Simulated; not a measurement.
# CsSb: the cost of one run

Computed with an electronic-structure code (DFT PBE, scalar-relativistic, plane waves, PAW, unless a step's input says otherwise).

1 further run of the same task is left out (it didn't finish).

## Step 1: The starting structure

The structure is hexagonal, space group P6_3/mmc (No. 194). Conventional cell: a = 5.544 Å, b = 5.544 Å, c = 9.135 Å, α = 90.00°, β = 90.00°, γ = 120.00°. Cs (site symmetry -3m) has 6 Sb at 3.93 Å as nearest neighbours. Sb (site symmetry -6m2) is surrounded by 6 Cs at 3.93 Å.

Coordinates:

```
Cs Sb
1.0
     5.54424    0.00000    0.00000
    -2.77212    4.80145    0.00000
     0.00000    0.00000    9.13463
Cs Sb
2 2
Direct
  0.00000 0.00000 0.00000
  0.00000 0.00000 0.50000
  0.33333 0.66667 0.75000
  0.66667 0.33333 0.25000
```

A structure generator made this guess: close-packed anion layers stacked AB|A, with sites between them filled layer by layer (P6_3/mmc, No. 194). The dimensions are guesses.

## Step 2: Probe: one point on a coarse mesh

input.yaml

```yaml
crystal:
  lattice:
    - [5.54424085, 0.0, 0.0]
    - [-2.77212043, 4.80145342, 0.0]
    - [0.0, 0.0, 9.13463372]
  atoms:
    - { symbol: Cs, position: [0.0, 0.0, 0.0] }
    - { symbol: Cs, position: [0.0, 0.0, 0.5] }
    - { symbol: Sb, position: [0.33333333, 0.66666667, 0.75] }
    - { symbol: Sb, position: [0.66666667, 0.33333333, 0.25] }
basis:
  ecutwfc: 420
kpoints:
  mp_grid: { grid: [6, 6, 2] }
hamiltonian:
  xc: pbe
scf:
  occupations: { method: gaussian, width: 0.1 }
  lower_state_search: "off"
output:
  forces: true
  stress: true
  eigenvalues: true
```

Run with:

```console
dft run input.yaml --threads 1 --pin off --max-ram 2048MiB --backend cpu --events-out ev --progress --plain --runs-dir out
```

What time and memory should one allow on 1 thread of Arm Neoverse V1, shared host?

About 6.5 s, with a peak of 0.46 GiB.
